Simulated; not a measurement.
**SiC5: what a guessed cell relaxes into**

Aim: relax a trial structure of SiC5 and see where it ends.

Method: DFT PBE, scalar-relativistic, plane waves, PAW.

## (1) The system as given

Symmetry: P4/mmm, No. 123, tetragonal system. Conventional cell: a = 4.606 Å, b = 4.606 Å, c = 4.460 Å, α = 90.00°, β = 90.00°, γ = 90.00°. Si (site symmetry 4/mmm) is surrounded by 12 C at 2.93 to 3.26 Å. Around C (site symmetry m2m) lie 2 C at 1.92 Å. Around C (site symmetry 4/mmm) lie 8 C at 2.61 Å.

Structure file:

```
CELL_PARAMETERS angstrom
4.60634 0.00000 0.00000
0.00000 4.60634 0.00000
0.00000 0.00000 4.45999
ATOMIC_POSITIONS crystal
Si 0.50000 0.50000 0.00000
C 0.79112 0.79112 0.50000
C 0.20888 0.20888 0.50000
C 0.20888 0.79112 0.50000
C 0.79112 0.20888 0.50000
C 0.00000 0.00000 0.00000
```

A structure generator made this guess: random cell by space group and Wyckoff sites (P4/mmm, No. 123). Its size is a rough estimate.

## (2) The guess as it stands, on a coarse mesh

Input file input.yaml:

```yaml
crystal:
  lattice:
    - [4.60633521, 0.0, 0.0]
    - [0.0, 4.60633521, 0.0]
    - [0.0, 0.0, 4.45999242]
  atoms:
    - { symbol: Si, position: [0.5, 0.5, 0.0] }
    - { symbol: C, position: [0.79111889, 0.79111889, 0.5] }
    - { symbol: C, position: [0.20888111, 0.20888111, 0.5] }
    - { symbol: C, position: [0.20888111, 0.79111889, 0.5] }
    - { symbol: C, position: [0.79111889, 0.20888111, 0.5] }
    - { symbol: C, position: [0.0, 0.0, 0.0] }
basis:
  ecutwfc: 420
kpoints:
  mp_grid: { grid: [4, 4, 4] }
hamiltonian:
  xc: pbe
scf:
  occupations: { method: gaussian, width: 0.1 }
  lower_state_search: "off"
output:
  forces: true
  stress: true
  eigenvalues: true
```

Started as:

```sh
$ dft run input.yaml --threads 1 --pin off --max-ram 2560MiB --backend cpu --events-out ev --progress --plain --runs-dir out
```

The log of the run (excerpt; [...] marks lines left out):

```text
[...]
SCF converged after 7 iterations
Free energy (F): -1867.120893 eV
[...]
E sigma→0 (E₀):  -1867.109446 eV
Entropy (-TS):   -0.022894 eV (-3.816 meV/atom)
Fermi energy:    2.792251 eV
[...]
--- Forces (eV/Å), atoms counted from 1 ---
  atom   1  Si     0.00000000     0.00000000     0.00000000
  atom   2  C      3.27678346     3.27678346     0.00000000
  atom   3  C     -3.27678346    -3.27678346     0.00000000
  atom   4  C     -3.27678346     3.27678346     0.00000000
  atom   5  C      3.27678346    -3.27678346     0.00000000
  atom   6  C      0.00000000     0.00000000     0.00000000
[...]
--- Stress (GPa, compression-positive) ---
      -32.496824       0.000000       0.000000
        0.000000     -32.496824       0.000000
        0.000000       0.000000     -23.894025
  P = ⅓ Tr σ = -29.6292 GPa (-296.292 kbar)
--- Band table (eV; the first three rows and the last of 18) ---
  k-point 0: bands = ["-10.4429", "-5.4853", "-5.4853", "-4.8720", "-3.9310", "-1.2900", "-1.1688", "-0.7281", "0.6169", "1.4625", "1.4625", "2.9527", "2.9527", "3.3141", "3.3141", "4.0632", "6.1177", "6.3190"]
[...]
```

Run time: 2 s. Hardware: 1 thread of Intel Xeon Platinum 8259CL at 2.50GHz (Skylake/Cascade Lake), shared host; peak memory 0.38 GiB.

From the probe: pressure -29.6 GPa, largest force 4.63 eV/Å, gap on this mesh none (metal). A cheap, loose relaxation comes first.

## (3) Spin check on a coarse mesh

Input file input.yaml:

```yaml
crystal:
  lattice:
    - [4.60633521, 0.0, 0.0]
    - [0.0, 4.60633521, 0.0]
    - [0.0, 0.0, 4.45999242]
  atoms:
    - { symbol: Si, position: [0.5, 0.5, 0.0] }
    - { symbol: C, position: [0.79111889, 0.79111889, 0.5], spin: 1.0 }
    - { symbol: C, position: [0.20888111, 0.20888111, 0.5], spin: 1.0 }
    - { symbol: C, position: [0.20888111, 0.79111889, 0.5], spin: 1.0 }
    - { symbol: C, position: [0.79111889, 0.20888111, 0.5], spin: 1.0 }
    - { symbol: C, position: [0.0, 0.0, 0.0], spin: 1.0 }
basis:
  ecutwfc: 420
kpoints:
  mp_grid: { grid: [4, 4, 4] }
hamiltonian:
  xc: pbe
scf:
  occupations: { method: gaussian, width: 0.1 }
  lower_state_search: "off"
output:
  forces: true
  stress: true
  eigenvalues: true
  populations: true
magnetization:
  spin_polarized: true
```

Started as:

```sh
$ dft run input.yaml --threads 1 --pin off --max-ram 2560MiB --backend cpu --events-out ev --progress --plain --runs-dir out
```

The log of the run (excerpt; [...] marks lines left out):

```text
[...]
SCF converged after 29 iterations
Magnetization: -0.0001 μB (12.0000 up, 12.0000 down)
Absolute magnetization: 0.0001 μB (∫|ρ↑−ρ↓|, with the PAW one-centre terms)
Spin contamination: 0.0000 ħ² per cell (⟨S²⟩ above its minimum at these occupations)
[...]
--- Löwdin populations: 6 sites ---
  site symbol       q [e]    m [muB]
     0     Si      3.4401    -0.0000
     1      C      4.0839     0.0000
     2      C      4.0839     0.0000
     3      C      4.0839     0.0000
     4      C      4.0839     0.0000
     5      C      4.1262    -0.0001
  spilling = 0.004091 (of n_electrons = 24.000000)
```

Run time: 13 s. Hardware: 1 thread of Intel Xeon Platinum 8259CL at 2.50GHz (Skylake/Cascade Lake), shared host; peak memory 0.42 GiB.

Site by site:

```csv
atom,Löwdin electrons
Si1,3.44
C2,4.08
C3,4.08
C4,4.08
C5,4.08
C6,4.13
```

The same cell is solved with trial moments on C. The largest site moment that stays is 0.00 μB and the cell's total 0.00 μB. The workflow keeps spin only above 0.25 μB on a site, so the next run goes without spin.

## (4) A loose first relaxation

Input file input.yaml:

```yaml
crystal:
  lattice:
    - [4.60633521, 0.0, 0.0]
    - [0.0, 4.60633521, 0.0]
    - [0.0, 0.0, 4.45999242]
  atoms:
    - { symbol: Si, position: [0.5, 0.5, 0.0] }
    - { symbol: C, position: [0.79111889, 0.79111889, 0.5] }
    - { symbol: C, position: [0.20888111, 0.20888111, 0.5] }
    - { symbol: C, position: [0.20888111, 0.79111889, 0.5] }
    - { symbol: C, position: [0.79111889, 0.20888111, 0.5] }
    - { symbol: C, position: [0.0, 0.0, 0.0] }
basis:
  ecutwfc: 420
kpoints:
  mp_grid: { grid: [4, 4, 4] }
hamiltonian:
  xc: pbe
scf:
  occupations: { method: gaussian, width: 0.1 }
  lower_state_search: "off"
output:
  forces: true
  stress: true
  eigenvalues: true
relax:
  adjacent_minimum: "off"
  f_tol: 0.04
  max_steps: 70
  cell: { stress_tol: 0.4 }
```

Started as:

```sh
$ dft run input.yaml --threads 1 --pin off --max-ram 2560MiB --backend cpu --events-out ev --progress --plain --runs-dir out
```

The log of the run:

```text
Warning: RAYON_NUM_THREADS=1 ignored (pool sized by the plan → 1); use --threads N
Engine: dft, x86_64-unknown-linux-gnu
Pseudopotentials: kind: paw
Pseudopotential: Si, paw, valence charge 4, recommended cutoff 420 eV (normal), Si.paw
Pseudopotential: C, paw, valence charge 4, recommended cutoff 420 eV (normal), C.paw
Functional definition: PBE
  parameter kappa = 0.804
  parameter beta = 0.06672455060314922
  exchange = pbe_x(kappa = kappa, mu = beta*pi^2/3)
  correlation = pbe_c(beta = beta)
Crystal: 6 atoms, lattice volume = 94.634 Å³
Basis set: ecut = 420 eV, 1863 PW (Γ), exchange–correlation on 64×64×60 points (8 copies of the dense FFT grid, shifted against one another)
Bands: 18, of which v1, the nominal top of the filled ones, is band 12 counted from 1 (11 counted from 0)
Symmetry: 16 space group operations
Space group: P4/mmm (ITA 123), of the structure as read, at distance tolerance 4.6e-5 Å
k-points: 18 of 64
Non-local potential: Si, projectors of the file, l = 0: 2, l = 1: 2, l = 2: 2
Non-local potential: C, projectors of the file, l = 0: 2, l = 1: 2, l = 2: 1
PAW form: soft (Blöchl's): semilocal exchange-correlation on the pseudo side does not see the compensation charge
PAW one-centre angular grid: Si, 110 points (default); XC on 64 Gauss nodes
PAW one-centre angular grid: C, 110 points (default); XC on 64 Gauss nodes
Initial density: superposition of atomic densities (neutral atoms: chi_scale 0, normalization atom), corrected by the library's trained network
Initial wavefunctions: pseudopotential atomic-orbital guess
Functional: x = pbe(κ = 0.804, μ = 0.2195149727645171), c = pbe(β = 0.06672455060314922)
SCF iter   1: F=—  HF=-1867.144832 eV  |F-HF|=—  |Δ(HF+E_count)|=         —  Δρ=1.19e-2  dr2=2.46e-1  ethr=1.77e-3  ⟨swp⟩=5.6  Hψ=1528  notcnv=0
preconditioner: auto → Kerker (q_TF=auto, 2.171 Å⁻¹)  [metal: Δε(μ)=0.014 eV  Ē_g=6.822 eV  σ=0.100 eV  W_gap=0.08  n_scr=18 (ndim 8)  ℏωp=18.7 eV  f_vac=0.000  D(μ)=4.18/eV (n_scr^D=32)]
SCF iter   2: F=—  HF=-1867.126596 eV  |F-HF|=—  |Δ(HF+E_count)|=   1.82e-2  Δρ=6.19e-3  dr2=6.19e-2  ethr=1.03e-3  ⟨swp⟩=1.0  Hψ=468  notcnv=0
SCF iter   3: F=—  HF=-1867.120788 eV  |F-HF|=—  |Δ(HF+E_count)|=   5.81e-3  Δρ=8.90e-4  dr2=6.80e-4  ethr=2.58e-4  ⟨swp⟩=1.4  Hψ=318  notcnv=0
SCF iter   4: F=—  HF=-1867.120779 eV  |F-HF|=—  |Δ(HF+E_count)|=   8.53e-6  Δρ=1.51e-4  dr2=3.04e-5  ethr=2.83e-6  ⟨swp⟩=2.4  Hψ=524  notcnv=0
SCF iter   5: F=—  HF=-1867.120892 eV  |F-HF|=—  |Δ(HF+E_count)|=   1.13e-4  Δρ=3.76e-5  dr2=2.12e-6  ethr=1.27e-7  ⟨swp⟩=2.7  Hψ=520  notcnv=0  defer=1
SCF iter   6: F=—  HF=-1867.120893 eV  |F-HF|=—  |Δ(HF+E_count)|=   7.28e-7  Δρ=1.22e-5  dr2=1.89e-7  ethr=8.81e-9  ⟨swp⟩=2.4  Hψ=479  notcnv=0  defer=1
SCF iter   7: F=-1867.120893 eV  HF=-1867.120893 eV  |F-HF|=2.80e-8  |Δ(HF+E_count)|=   2.31e-7  Δρ=3.31e-6  dr2=1.52e-8  ethr=4.17e-10  ⟨swp⟩=7.0  Hψ=1364  notcnv=0
SCF 1 converged in 7 iterations: F = -1867.120893 eV  dr2 = 1.52e-8
relax step   1: F+E_penalty+E_count = -1867.12089315 eV  Δ(F+E_penalty+E_count) = +0.000e0 eV  max|allowed force component| = 3.277e0 eV/Å  Δτ_max = 0.0000 Å  P = -29.629 GPa  Ω = 94.634 Å³  (7 SCF iters, dr2 threshold 1.00e-7 eV, accepted)
Crystal: 6 atoms, lattice volume = 83.367 Å³
Basis set: ecut = 420 eV, 1663 PW (Γ), exchange–correlation on 64×64×60 points (8 copies of the dense FFT grid, shifted against one another)
Initial density: handed on by an earlier stage of this run
Initial wavefunctions: those handed on with the density
SCF iter   1: F=—  HF=-1871.235558 eV  |F-HF|=—  |Δ(HF+E_count)|=         —  Δρ=2.46e-2  dr2=8.40e-1  ethr=3.10e-3  ⟨swp⟩=7.2  Hψ=1758  notcnv=0
preconditioner: auto → Kerker (q_TF=auto, 2.217 Å⁻¹)  [metal: Δε(μ)=0.036 eV  Ē_g=7.779 eV  σ=0.100 eV  W_gap=0.20  n_scr=18 (ndim 8)  ℏωp=19.9 eV  f_vac=0.000  D(μ)=3.43/eV (n_scr^D=26)]
SCF iter   2: F=—  HF=-1871.133494 eV  |F-HF|=—  |Δ(HF+E_count)|=   1.02e-1  Δρ=1.21e-2  dr2=1.96e-1  ethr=3.10e-3  ⟨swp⟩=1.1  Hψ=470  notcnv=0  defer=2
SCF iter   3: F=—  HF=-1871.099477 eV  |F-HF|=—  |Δ(HF+E_count)|=   3.40e-2  Δρ=1.64e-3  dr2=1.93e-3  ethr=8.18e-4  ⟨swp⟩=2.3  Hψ=483  notcnv=0  defer=13
SCF iter   4: F=—  HF=-1871.100049 eV  |F-HF|=—  |Δ(HF+E_count)|=   5.72e-4  Δρ=3.19e-4  dr2=9.52e-5  ethr=8.05e-6  ⟨swp⟩=2.6  Hψ=579  notcnv=0  defer=14
SCF iter   5: F=—  HF=-1871.100209 eV  |F-HF|=—  |Δ(HF+E_count)|=   1.60e-4  Δρ=8.86e-5  dr2=1.18e-5  ethr=3.97e-7  ⟨swp⟩=2.1  Hψ=476  notcnv=0  defer=17
SCF iter   6: F=-1871.100225 eV  HF=-1871.100225 eV  |F-HF|=2.04e-7  |Δ(HF+E_count)|=   1.58e-5  Δρ=2.08e-5  dr2=4.94e-7  ethr=2.50e-9  ⟨swp⟩=6.6  Hψ=1779  notcnv=0
SCF 2 converged in 6 iterations: F = -1871.100225 eV  dr2 = 4.94e-7
relax step   2: F+E_penalty+E_count = -1871.10022471 eV  Δ(F+E_penalty+E_count) = -3.979e0 eV  max|allowed force component| = 3.263e0 eV/Å  Δτ_max = 0.1013 Å  P = -28.793 GPa  Ω = 83.367 Å³  energy of the carried Pulay correction = +1.515e-2 eV  (6 SCF iters, dr2 threshold 6.00e-7 eV, accepted)
Crystal: 6 atoms, lattice volume = 74.852 Å³
Basis set: ecut = 420 eV, 1437 PW (Γ), exchange–correlation on 64×64×60 points (8 copies of the dense FFT grid, shifted against one another)
SCF iter   1: F=—  HF=-1874.396331 eV  |F-HF|=—  |Δ(HF+E_count)|=         —  Δρ=6.68e-2  dr2=5.32e0  ethr=3.10e-3  ⟨swp⟩=7.3  Hψ=1942  notcnv=0
preconditioner: auto → Kerker (q_TF=auto, 2.257 Å⁻¹)  [metal: Δε(μ)=0.083 eV  Ē_g=9.416 eV  σ=0.100 eV  W_gap=0.41  n_scr=18 (ndim 8)  ℏωp=21.0 eV  f_vac=0.000  D(μ)=2.53/eV (n_scr^D=18)]
SCF iter   2: F=—  HF=-1873.625448 eV  |F-HF|=—  |Δ(HF+E_count)|=   7.71e-1  Δρ=3.64e-2  dr2=1.64e0  ethr=3.10e-3  ⟨swp⟩=2.9  Hψ=732  notcnv=0  defer=20
SCF iter   3: F=—  HF=-1873.266725 eV  |F-HF|=—  |Δ(HF+E_count)|=   3.59e-1  Δρ=5.62e-3  dr2=1.95e-2  ethr=3.10e-3  ⟨swp⟩=2.1  Hψ=632  notcnv=0  defer=21
SCF iter   4: F=—  HF=-1873.268354 eV  |F-HF|=—  |Δ(HF+E_count)|=   1.63e-3  Δρ=1.50e-3  dr2=2.49e-3  ethr=8.14e-5  ⟨swp⟩=2.0  Hψ=513  notcnv=0  defer=18
SCF iter   5: F=—  HF=-1873.268568 eV  |F-HF|=—  |Δ(HF+E_count)|=   2.14e-4  Δρ=4.70e-4  dr2=2.51e-4  ethr=1.04e-5  ⟨swp⟩=1.8  Hψ=365  notcnv=0  defer=18
SCF iter   6: F=—  HF=-1873.268642 eV  |F-HF|=—  |Δ(HF+E_count)|=   7.38e-5  Δρ=8.87e-5  dr2=7.78e-6  ethr=1.05e-6  ⟨swp⟩=2.7  Hψ=527  notcnv=0  defer=18
SCF iter   7: F=-1873.268653 eV  HF=-1873.268652 eV  |F-HF|=2.59e-7  |Δ(HF+E_count)|=   1.03e-5  Δρ=1.96e-5  dr2=3.40e-7  ethr=2.50e-9  ⟨swp⟩=9.7  Hψ=1895  notcnv=0
SCF 3 converged in 7 iterations: F = -1873.268653 eV  dr2 = 3.40e-7
relax step   3: F+E_penalty+E_count = -1873.26865252 eV  Δ(F+E_penalty+E_count) = -2.168e0 eV  max|allowed force component| = 3.065e0 eV/Å  Δτ_max = 0.1950 Å  P = -0.598 GPa  Ω = 74.852 Å³  energy of the carried Pulay correction = +2.794e-2 eV  (7 SCF iters, dr2 threshold 6.00e-7 eV, accepted)
[... 11 lines left out ...]
relax step   4: F+E_penalty+E_count = -1874.45711740 eV  Δ(F+E_penalty+E_count) = -1.188e0 eV  max|allowed force component| = 7.430e-1 eV/Å  Δτ_max = 0.1352 Å  P = -16.601 GPa  Ω = 66.271 Å³  energy of the carried Pulay correction = +4.221e-2 eV  (6 SCF iters, dr2 threshold 6.00e-7 eV, accepted)
[... 13 lines left out ...]
relax step   5: F+E_penalty+E_count = -1875.33466324 eV  Δ(F+E_penalty+E_count) = -8.775e-1 eV  max|allowed force component| = 3.839e-1 eV/Å  Δτ_max = 0.0442 Å  P = -9.202 GPa  Ω = 56.123 Å³  energy of the carried Pulay correction = +6.116e-2 eV  (6 SCF iters, dr2 threshold 6.00e-7 eV, accepted)
[... 11 lines left out ...]
relax step   6: F+E_penalty+E_count = -1875.75140959 eV  Δ(F+E_penalty+E_count) = -4.167e-1 eV  max|allowed force component| = 3.053e-2 eV/Å  Δτ_max = 0.0250 Å  P = -3.938 GPa  Ω = 51.472 Å³  energy of the carried Pulay correction = +7.071e-2 eV  (6 SCF iters, dr2 threshold 6.00e-7 eV, accepted)
[... 12 lines left out ...]
relax step   7: F+E_penalty+E_count = -1875.77658522 eV  Δ(F+E_penalty+E_count) = -2.518e-2 eV  max|allowed force component| = 1.672e-2 eV/Å  Δτ_max = 0.0059 Å  P = +2.752 GPa  Ω = 48.983 Å³  energy of the carried Pulay correction = +7.606e-2 eV  (6 SCF iters, dr2 threshold 6.00e-7 eV, accepted)
[... 12 lines left out ...]
relax step   8: F+E_penalty+E_count = -1875.79745146 eV  Δ(F+E_penalty+E_count) = -2.087e-2 eV  max|allowed force component| = 9.164e-2 eV/Å  Δτ_max = 0.0016 Å  P = +0.372 GPa  Ω = 49.657 Å³  energy of the carried Pulay correction = +7.459e-2 eV  (6 SCF iters, dr2 threshold 6.00e-7 eV, accepted)
[... 14 lines left out ...]
relax step   9: F+E_penalty+E_count = -1875.80021228 eV  Δ(F+E_penalty+E_count) = -2.761e-3 eV  max|allowed force component| = 2.396e-2 eV/Å  Δτ_max = 0.0005 Å  P = +0.229 GPa  Ω = 49.653 Å³  energy of the carried Pulay correction = +7.460e-2 eV  (6 SCF iters, dr2 threshold 6.00e-7 eV, accepted)
Basis set: ecut = 420 eV, 971 PW (Γ), exchange–correlation on 54×54×48 points (8 copies of the dense FFT grid, shifted against one another)
Initial wavefunctions: pseudopotential atomic-orbital guess (no wavefunctions were taken with the density)
iter 1 solved again at ethr=1.39e-7 eV; its pass at ethr=3.10e-3 eV (dr2=3.33e-5 eV) is discarded
SCF iter   1: F=—  HF=-1875.785933 eV  |F-HF|=—  |Δ(HF+E_count)|=         —  Δρ=6.10e-4  dr2=2.34e-5  ethr=1.39e-7  ⟨swp⟩=3.4  Hψ=2473  notcnv=0
preconditioner: auto → none  [insulator: Δε(μ)=0.141 eV  Ē_g=11.082 eV  σ=0.100 eV  W_gap=0.60  n_scr=10 (ndim 8)  ℏωp=25.8 eV  f_vac=0.000  D(μ)=1.03/eV (n_scr^D=6)  ε∞_Penn≈6.4]
SCF iter   2: F=—  HF=-1875.786045 eV  |F-HF|=—  |Δ(HF+E_count)|=   1.12e-4  Δρ=3.06e-4  dr2=4.98e-6  ethr=9.74e-8  ⟨swp⟩=2.0  Hψ=542  notcnv=0
SCF iter   3: F=—  HF=-1875.786067 eV  |F-HF|=—  |Δ(HF+E_count)|=   2.20e-5  Δρ=2.44e-5  dr2=6.37e-8  ethr=2.08e-8  ⟨swp⟩=2.0  Hψ=542  notcnv=0
SCF iter   4: F=—  HF=-1875.786068 eV  |F-HF|=—  |Δ(HF+E_count)|=   1.38e-6  Δρ=3.31e-6  dr2=4.43e-9  ethr=2.66e-10  ⟨swp⟩=2.0  Hψ=526  notcnv=0
iter 5 did not close the SCF: its close was put off for the readings that it lacked (scf_convergence_deferred on its scf_iter line)
SCF iter   5: F=-1875.786068 eV  HF=-1875.786068 eV  |F-HF|=5.37e-11  |Δ(HF+E_count)|=  2.06e-10  Δρ=6.14e-7  dr2=5.95e-11  ethr=1.84e-11  ⟨swp⟩=2.0  Hψ=502  notcnv=0
SCF iter   6: F=-1875.786068 eV  HF=-1875.786068 eV  |F-HF|=3.64e-12  |Δ(HF+E_count)|=  8.98e-11  Δρ=1.20e-7  dr2=1.98e-12  ethr=1.00e-12  ⟨swp⟩=1.9  Hψ=956  notcnv=0
SCF 10 converged in 6 iterations: F = -1875.786068 eV  dr2 = 1.98e-12
relax step  10: F+E_penalty+E_count = -1875.78606835 eV  Δ(F+E_penalty+E_count) = +1.414e-2 eV  max|allowed force component| = 2.357e-2 eV/Å  Δτ_max = 0.0000 Å  P = -0.142 GPa  Ω = 49.653 Å³  stress off target by 1.80e-1 GPa  SCF on the basis re-selected at this cell (its energy is not comparable with the rows above)  (6 SCF iters)
basis re-selected at this cell: Δ(F+E_penalty+E_count) = +1.414e-2 eV, ΔP = -0.370 GPa vs the last step (what re-selecting the basis moved, of the pressure what is left beyond the Pulay correction that the steps carried, after the strain that the cell walked since its last selection, with what the two solves' SCF thresholds leave and, on support functions, any second-order correction that the steps lacked; it is no measure of the basis error at this ecutwfc). The dense FFT grid was sized anew with the basis: this SCF ran on 27×27×24 points, the steps before it on 32×32×30, so part of this shift can come from that change (see relax.cell in the input reference). This SCF's stress stands 1.80e-1 GPa from its target on what of the cell is left free (relax.cell.stress_tol is 4.00e-1 GPa) and its largest allowed force component is 2.36e-2 eV/Å (relax.f_tol is 4.00e-2 eV/Å): within both
SCF converged after 6 iterations
Free energy (F): -1875.786068 eV
Harris-Foulkes:  -1875.786068 eV  (|F-HF|=3.64e-12)
Internal energy: -1875.780928 eV  (E = F + TS)
E sigma→0 (E₀):  -1875.783498 eV
Entropy (-TS):   -0.005140 eV (-0.857 meV/atom)
Fermi energy:    10.348683 eV
--- Per-component energies (eV) ---
  E_band       = 66.036583
  E_kinetic    = 468.306370
  E_local      = -484.260215  (includes V_loc(G=0)·N_el)
  E_nonlocal   = 162.315048
  E_hartree    = 144.653627
  E_xc         = -292.392240
  E_vxc        = -340.641688  (∫ρ·V_xc dr)
  E_paw        = -1003.269202  (= ΣΔE_a)
  E_vpaw       = -28.990233  (= ΣTr[D̂ρ^β])
  E_aug_tail   = 0.000030  (compensation charges beyond the density's cutoff)
  E_ewald      = -871.134346
  E_smearing   = -0.005140  (= −TS)
  E_closure    = -0.000000  (closes the sum)
  Σ components = -1875.786068   (vs F -1875.786068, Δ=0.00e0)
--- Forces (eV/Å), atoms counted from 1 ---
  atom   1  Si     0.00000000     0.00000000     0.00000000
  atom   2  C     -0.02356821    -0.02356821     0.00000000
  atom   3  C      0.02356821     0.02356821     0.00000000
  atom   4  C      0.02356821    -0.02356821     0.00000000
  atom   5  C     -0.02356821     0.02356821     0.00000000
  atom   6  C     -0.00000000    -0.00000000     0.00000000
  max |Σ_I F_I| component: 2.78e-17 eV/Å
--- Stress (GPa, compression-positive) ---
       -0.122943       0.000000       0.000000
        0.000000      -0.122943       0.000000
        0.000000       0.000000      -0.179879
  P = ⅓ Tr σ = -0.1419 GPa (-1.419 kbar)
--- Band table (eV; the first three rows and the last of 18) ---
  k-point 0: bands = ["-10.0451", "-0.7524", "-0.7250", "-0.7250", "1.3258", "2.1176", "3.2608", "6.9419", "6.9419", "8.9396", "9.8567", "9.8567", "10.5541", "11.1036", "11.1036", "12.1353", "15.8068", "17.3916"]
  k-point 1: bands = ["-9.6523", "-2.1717", "-0.2984", "-0.2984", "0.1060", "2.2955", "6.2588", "6.2588", "6.9839", "7.7002", "7.7002", "7.8080", "9.2720", "14.2968", "14.2968", "14.6717", "15.1887", "15.8487"]
  k-point 2: bands = ["-9.1334", "-3.8437", "0.2976", "0.2976", "0.7897", "2.4879", "4.6765", "4.6765", "5.1128", "7.9141", "7.9141", "9.7129", "13.1771", "13.2374", "13.6082", "14.1884", "14.1884", "14.5207"]
  k-point 17: bands = ["-8.3793", "-2.5972", "-2.1423", "-2.1423", "0.9711", "3.1568", "3.1568", "3.3455", "6.6201", "9.4905", "10.2301", "10.2301", "13.0918", "13.5262", "14.7831", "14.7831", "17.4316", "17.4316"]
--- Relaxed structure (9 steps of the walk, 9 accepted, 1 SCFs on fresh bases) ---
  F+E_penalty+E_count = -1875.78606835 eV   max|allowed force component| = 2.357e-2 eV/Å   (the final SCF, on the basis selected at the relaxed cell)
  cell:  # Å, volume = 49.6528 Å³
    - [3.831414560107905, 4.185552095010588e-33, 0.0]
    - [4.185552095010588e-33, 3.831414560107905, 0.0]
    - [0.0, 0.0, 3.3824067442065933]
  atoms:
    - { symbol: Si, position: [0.49999999999999994, 0.49999999999999994, 0.0] }
    - { symbol: C, position: [0.8041328759293921, 0.8041328759293921, 0.49999999999999994] }
    - { symbol: C, position: [0.195867124070608, 0.19586712407060797, 0.49999999999999994] }
    - { symbol: C, position: [0.195867124070608, 0.8041328759293921, 0.49999999999999994] }
    - { symbol: C, position: [0.8041328759293921, 0.195867124070608, 0.49999999999999994] }
    - { symbol: C, position: [-1.9849702430350093e-18, -6.2765857487273e-19, 0.0] }
```

Wall time 25 s (1 thread of Intel Xeon Platinum 8259CL at 2.50GHz (Skylake/Cascade Lake), shared host); peak memory 0.38 GiB.

Relaxation path:

```csv
step,E - E(step 1) (eV/cell),largest force component (eV/Å),pressure (GPa),volume (Å³)
1,0.0000,3.2768,-29.63,94.63
2,-3.9793,3.2630,-28.79,83.37
3,-6.1478,3.0651,-0.60,74.85
4,-7.3362,0.7430,-16.60,66.27
5,-8.2138,0.3839,-9.20,56.12
6,-8.6305,0.0305,-3.94,51.47
7,-8.6557,0.0167,2.75,48.98
8,-8.6766,0.0916,0.37,49.66
9,-8.6793,0.0240,0.23,49.65
10,-8.6652,0.0236,-0.14,49.65
```

Step 1 is the start. Step 10 repeats the geometry before it on a plane-wave basis chosen anew for that cell, so its energy need not be comparable with the rows above.

|  | before | after | change |
| --- | --- | --- | --- |
| a (Å) | 4.606 | 3.831 | -16.8 % |
| b (Å) | 4.606 | 3.831 | -16.8 % |
| c (Å) | 4.460 | 3.382 | -24.2 % |
| volume (Å³/atom) | 15.77 | 8.28 | -47.5 % |
| shortest distance (Å) | 1.924 | 1.501 | -22.0 % |
| space group (0.01 Å) | P4/mmm | P4/mmm | same |

The run keeps the 16 symmetry operations of the start, so it could not have lowered the symmetry.

[end of part 1 of 3]
